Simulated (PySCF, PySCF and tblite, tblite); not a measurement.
# Cl₂F₃HSSi₂: conformers and averaged spectra, part 4 of 4

PySCF and tblite. Atoms count from 0.

### 20 Single-point energy, conformer 8: B3LYP/def2-SVP in water

Job settings and geometry (Å):

```
{"job": {"xc": "B3LYP", "basis": "def2-SVP", "solvent": "water", "kind": "sp"}, "charge": 0, "multiplicity": 1}
F      1.369449     0.663606     1.258072
Si     1.679551    -0.159200    -0.085718
Cl     3.309018     0.579033    -0.920086
S      0.006309     0.126902    -1.417401
Si    -1.645764     0.097207    -0.089566
F     -2.937810     0.209582    -1.008135
F     -1.730221     1.458608     0.733314
Cl    -1.782341    -1.437592     1.148808
H      1.745370    -1.532152     0.355532
```

Standard output:

```text
coarse grid: 12000 points
cycle   1  E = -2196.8756279196  dE =  1.029e+00  |g| = 9.934e-01  |ddm| = 3.369e+00
cycle   2  E = -2196.6312454165  dE =  2.444e-01  |g| = 1.584e+00  |ddm| = 2.052e+00
cycle   3  E = -2197.0560644412  dE = -4.248e-01  |g| = 9.257e-02  |ddm| = 1.230e+00
cycle   4  E = -2197.0578724506  dE = -1.808e-03  |g| = 3.342e-02  |ddm| = 1.483e-01
cycle   5  E = -2197.0581427037  dE = -2.703e-04  |g| = 7.369e-03  |ddm| = 4.075e-02
cycle   6  E = -2197.0581529132  dE = -1.021e-05  |g| = 2.392e-03  |ddm| = 7.214e-03
cycle   7  E = -2197.0581538440  dE = -9.308e-07  |g| = 4.966e-04  |ddm| = 2.068e-03
final grid: 99280 points
cycle   8  E = -2197.2866882898  dE = -1.116e-05  |g| = 3.620e-03  |ddm| = 1.366e-02
cycle   9  E = -2197.2866866439  dE =  1.646e-06  |g| = 4.862e-03  |ddm| = 6.572e-03
cycle  10  E = -2197.2866905919  dE = -3.948e-06  |g| = 4.506e-04  |ddm| = 3.705e-03
cycle  11  E = -2197.2866906328  dE = -4.093e-08  |g| = 7.135e-05  |ddm| = 5.291e-04
cycle  12  E = -2197.2866906338  dE = -1.005e-09  |g| = 2.633e-05  |ddm| = 9.974e-05
cycle  13  E = -2197.2866906340  dE = -1.587e-10  |g| = 7.119e-06  |ddm| = 2.984e-05
converged SCF energy = -2197.2866906340
```

Run time: 7.2 s. Hardware: 1 thread of Intel Xeon Platinum 8488C, shared host; peak memory 0.62 GiB.

Key values: HOMO -8.06 eV, LUMO -0.40 eV; dipole 3.17 D.

### 21 Shieldings, conformer 9: WP04/pcSseg-1 in water

Job settings and geometry (Å):

```
{"job": {"xc": "WP04", "basis": "pcSseg-1", "solvent": "water", "kind": "nmr", "pop": false}, "charge": 0, "multiplicity": 1}
F     -2.918433    -0.654757     0.840139
Si    -1.668833    -0.046357     0.049157
Cl    -1.737490    -0.687041    -1.824921
S      0.010881    -0.822208     1.157925
Si     1.650480     0.012554     0.114462
F      1.713348    -0.551949    -1.377259
F      2.963515    -0.614809     0.749746
Cl     1.763592     1.986814     0.043958
H     -1.763499     1.383747     0.221615
```

Standard output:

```text
coarse grid: 12000 points
cycle   1  E = -2221.0771069831  dE =  1.102e+00  |g| = 1.503e+00  |ddm| = 3.204e+00
cycle   2  E = -2220.4807717465  dE =  5.963e-01  |g| = 2.472e+00  |ddm| = 2.505e+00
cycle   3  E = -2221.4139040857  dE = -9.331e-01  |g| = 2.053e-01  |ddm| = 1.645e+00
cycle   4  E = -2221.4209311963  dE = -7.027e-03  |g| = 6.596e-02  |ddm| = 2.436e-01
cycle   5  E = -2221.4217038707  dE = -7.727e-04  |g| = 1.865e-02  |ddm| = 7.480e-02
cycle   6  E = -2221.4217714080  dE = -6.754e-05  |g| = 5.139e-03  |ddm| = 1.873e-02
cycle   7  E = -2221.4217747698  dE = -3.362e-06  |g| = 1.771e-03  |ddm| = 3.487e-03
final grid: 99280 points
cycle   8  E = -2221.4881025423  dE = -3.816e-05  |g| = 4.364e-03  |ddm| = 1.360e-02
cycle   9  E = -2221.4880998629  dE =  2.679e-06  |g| = 6.150e-03  |ddm| = 5.931e-03
cycle  10  E = -2221.4881050967  dE = -5.234e-06  |g| = 5.149e-04  |ddm| = 3.414e-03
cycle  11  E = -2221.4881051298  dE = -3.311e-08  |g| = 1.589e-04  |ddm| = 4.668e-04
cycle  12  E = -2221.4881051341  dE = -4.283e-09  |g| = 3.522e-05  |ddm| = 1.785e-04
cycle  13  E = -2221.4881051344  dE = -2.606e-10  |g| = 1.085e-05  |ddm| = 4.512e-05
converged SCF energy = -2221.4881051344

GIAO shielding tensors (ppm)
atom      isotropic    diamagn.    paramagn.     s11        s22        s33       span
  0 F      330.044     469.665    -139.621    277.825    333.720    378.588    100.763
  1 Si     335.914     879.308    -543.394    310.627    340.201    356.914     46.287
  2 Cl     838.187    1153.318    -315.130    710.942    817.432    986.187    275.244
  3 S      585.268    1064.682    -479.414    531.469    556.516    667.819    136.350
  4 Si     372.053     879.145    -507.091    334.851    359.555    421.754     86.903
  5 F      291.263     473.872    -182.609    246.033    258.614    369.141    123.107
  6 F      303.991     469.869    -165.878    260.528    270.542    380.903    120.376
  7 Cl     839.246    1152.997    -313.751    731.026    746.769   1039.941    308.915
  8 H       26.493      29.617      -3.123     22.353     25.151     31.976      9.622
```

Wall time 20 s (1 thread of Intel Xeon Platinum 8488C, shared host); peak memory 0.85 GiB.

In short: HOMO -9.62 eV, LUMO -2.49 eV; dipole 2.68 D.

### 22 Single-point energy, conformer 9: B3LYP/def2-SVP in water

The job, as its differences from that of step 21:

```diff
@@ -1,2 +1,2 @@
-{"job": {"xc": "WP04", "basis": "pcSseg-1", "solvent": "water", "kind": "nmr", "pop": false}, "charge": 0, "multiplicity": 1}
+{"job": {"xc": "B3LYP", "basis": "def2-SVP", "solvent": "water", "kind": "sp"}, "charge": 0, "multiplicity": 1}
 F     -2.918433    -0.654757     0.840139
```

Standard output:

```text
coarse grid: 12000 points
cycle   1  E = -2196.8708466681  dE =  1.032e+00  |g| = 9.995e-01  |ddm| = 3.364e+00
cycle   2  E = -2196.6140557809  dE =  2.568e-01  |g| = 1.606e+00  |ddm| = 2.070e+00
cycle   3  E = -2197.0547053972  dE = -4.406e-01  |g| = 9.007e-02  |ddm| = 1.247e+00
cycle   4  E = -2197.0563479730  dE = -1.643e-03  |g| = 3.422e-02  |ddm| = 1.432e-01
cycle   5  E = -2197.0566221030  dE = -2.741e-04  |g| = 7.459e-03  |ddm| = 4.106e-02
cycle   6  E = -2197.0566332193  dE = -1.112e-05  |g| = 2.194e-03  |ddm| = 7.276e-03
cycle   7  E = -2197.0566339877  dE = -7.684e-07  |g| = 5.598e-04  |ddm| = 2.016e-03
final grid: 99280 points
cycle   8  E = -2197.2853700605  dE = -1.153e-05  |g| = 3.520e-03  |ddm| = 1.338e-02
cycle   9  E = -2197.2853687870  dE =  1.273e-06  |g| = 4.527e-03  |ddm| = 6.689e-03
cycle  10  E = -2197.2853723315  dE = -3.545e-06  |g| = 4.917e-04  |ddm| = 3.641e-03
cycle  11  E = -2197.2853723793  dE = -4.781e-08  |g| = 7.352e-05  |ddm| = 5.478e-04
cycle  12  E = -2197.2853723804  dE = -1.044e-09  |g| = 2.574e-05  |ddm| = 1.013e-04
cycle  13  E = -2197.2853723805  dE = -1.714e-10  |g| = 5.658e-06  |ddm| = 2.996e-05
converged SCF energy = -2197.2853723805
```

It took 6.5 s on 1 thread of Intel Xeon Platinum 8488C, shared host; peak memory 0.62 GiB.

This run: HOMO -8.06 eV, LUMO -0.38 eV; dipole 2.38 D.

### 23 Averages: properties at WP04/pcSseg-1 in water

Job settings and geometry (Å):

```
{"job": {"study": "conf", "smiles": "F[Si@H](Cl)S[Si](F)(F)Cl", "search": {"seed": 5598, "n_embed": 90, "ff_keep": 18, "window": 3.0, "nmax": 10, "temps": [150, 200, 250, 298.15, 400], "t_ref": 298.15, "order": 0.001}, "level": {"nmr": {"xc": "WP04", "basis": "pcSseg-1", "solvent": "water"}, "sp": {"xc": "B3LYP", "basis": "def2-SVP", "solvent": "water"}}, "kind": "conf"}, "charge": 0, "multiplicity": 1}
F     -1.489275    -1.048742    -0.940409
Si    -1.660412    -0.221450     0.424362
Cl    -2.301398     1.584470    -0.086446
S      0.257156    -0.181402     1.413392
Si     1.616087     0.142633    -0.180320
F      1.763183    -1.181077    -1.056362
F      3.052737     0.233330     0.494134
Cl     1.288233     1.690932    -1.365518
H     -2.512750    -1.012701     1.271987
```

Standard output:

```text
conformer  sym    E(xTB)   E(DFT)   G(298.15 K)  weight  dipole/D
    1     C1      0.000    2.166    2.270   0.0095    0.803
    2     C1      0.131    1.235    1.307   0.0483    1.638
    3     C1      0.320    0.846    0.892   0.0974    1.423
    4     C1      0.402    1.431    1.400   0.0413    1.878
    5     C1      0.410    0.898    0.989   0.0826    2.427
    6     C1      0.684    0.903    0.811   0.1117    2.402
    7     C1      0.638    0.000    0.000   0.4388    2.991
    8     C1      0.786    0.810    0.758   0.1220    3.175
    9     C1      0.850    1.313    1.308   0.0483    2.383

mean shielding (ppm) by class
class atoms           150 K      200 K      250 K   298.15 K      400 K
  0 F  0            317.824     318.01    318.174    318.309    318.531
  1 Si 1            336.862    336.889    336.895    336.889    336.866
  2 Cl 2            851.753    852.582    853.206     853.62    854.114
  3 S  3            585.615    586.403    587.013    587.437    588.005
  4 Si 4            372.034    371.884    371.758    371.664    371.529
  5 F  5            292.945    294.114    294.914    295.408    295.971
  6 F  6            301.754    300.405    299.474     298.89    298.207
  7 Cl 7             841.04     842.33    843.352    844.084      845.1
  8 H  8             26.624     26.614     26.606     26.599      26.59
```

The search (ETKDG and KDG, MMFF94s, GFN2-xTB) embedded 90 structures, kept 9 distinct ones after the force field and 9 after xTB; 9 were carried on (window 3.0 kcal/mol at the search's own energies). Energies: B3LYP/def2-SVP in water with D3(BJ).

Conformer by conformer (298 K):

```tsv
no.	group	mirror pair	ΔE xTB	ΔE DFT	ΔG	weight (%)	μ (D)	Cl2–Si1–S3–Si4 (°)	Si1–S3–Si4–Cl7 (°)	A, B, C (GHz)
1	C1	no	0.00	2.17	2.27	1.0	0.80	71	177	1.68, 0.49, 0.44
2	C1	no	0.13	1.24	1.31	4.8	1.64	-165	79	1.68, 0.48, 0.44
3	C1	no	0.32	0.85	0.89	9.7	1.42	59	-81	1.36, 0.59, 0.48
4	C1	no	0.40	1.43	1.40	4.1	1.88	-178	-180	2.02, 0.44, 0.40
5	C1	no	0.41	0.90	0.99	8.3	2.43	-68	-72	1.34, 0.58, 0.54
6	C1	no	0.68	0.90	0.81	11.2	2.40	-62	-177	1.62, 0.52, 0.50
7	C1	no	0.64	0.00	0.00	43.9	2.99	-76	54	1.30, 0.61, 0.54
8	C1	no	0.79	0.81	0.76	12.2	3.17	-156	-52	1.67, 0.48, 0.45
9	C1	no	0.85	1.31	1.31	4.8	2.38	64	61	1.36, 0.53, 0.50
```

Energies in kcal/mol. ΔG holds xTB vibrations and rotation, symmetry numbers and mirror pairs.

Weights (%) by temperature:

```tsv
no.	150 K	200 K	250 K	298 K	400 K
7	79.6	63.8	51.9	43.9	33.6
8	5.7	9.1	11.1	12.2	13.1
6	4.5	7.7	9.9	11.2	12.6
3	4.2	6.9	8.7	9.7	10.8
5	3.2	5.6	7.2	8.3	9.4
2	1.1	2.5	3.8	4.8	6.3
```

How the weights hang on the way they are made:

```tsv
scheme	7	8	6	3	5	2	mean μ (D)
DFT free energy	44	12	11	10	8	5	2.59
DFT energy, symmetry counted	44	11	10	11	10	5	2.56
DFT energy alone	44	11	10	11	10	5	2.56
xTB energy, symmetry counted	7	6	7	13	11	18	1.82
xTB free energy	8	7	9	13	10	17	1.88
lowest conformer only	100	0	0	0	0	0	2.99
equal weights	11	11	11	11	11	11	2.12
conformers found from three starts alone	78	22	0	0	0	0	3.03
```

Shifts against references run at the same level (1H TMS 31.98, 29Si TMS 334.2 ppm of shielding), by class of atoms, at 298 K:

```tsv
atoms	environment	no. 7	no. 8	no. 6	average
H8	hydrogen on a silicon bonded to Cl, F, S	5.34	5.43	5.24	5.38
F5	fluorine bonded to Si	291.2 (σ)	304.1 (σ)	294.4 (σ)	295.4 (σ)
F6	fluorine bonded to Si	303.7 (σ)	292.2 (σ)	295.3 (σ)	298.9 (σ)
F0	fluorine bonded to Si	317.6 (σ)	315.4 (σ)	315.6 (σ)	318.3 (σ)
Si1	silicon bonded to Cl, F, S, H	-2.6	-1.7	-5.2	-2.7
Si4	silicon bonded to Cl, 2 F, S	-38.0	-39.7	-35.5	-37.5
Cl7	chlorine bonded to Si	839 (σ)	845 (σ)	862 (σ)	844 (σ)
Cl2	chlorine bonded to Si	851 (σ)	871 (σ)	854 (σ)	854 (σ)
S3	sulfur bonded to 2 Si	585 (σ)	592 (σ)	590 (σ)	587 (σ)
```

### 24 What came out

The summary covers parts 1 to 4.

```
                                     quantity                                                value
                                   conformers  9; the first in weight is no. 7 (C1), 44 % at 298 K
                      root-mean-square dipole                                               2.65 D
  averaged 1H shifts (WP04/pcSseg-1 in water)                                             5.38 ppm
averaged 29Si shifts (WP04/pcSseg-1 in water)                                      -2.7, -37.5 ppm
```

**Reading.** At 298 K conformer 7 holds 44 % of the ensemble (80 % at 150 K, 34 % at 400 K). xTB puts no. 1 lowest, DFT no. 7. Among conformers over 5 %, H8 differs by 0.28 ppm, while the average moves by 0.03 ppm from 150 to 400 K.
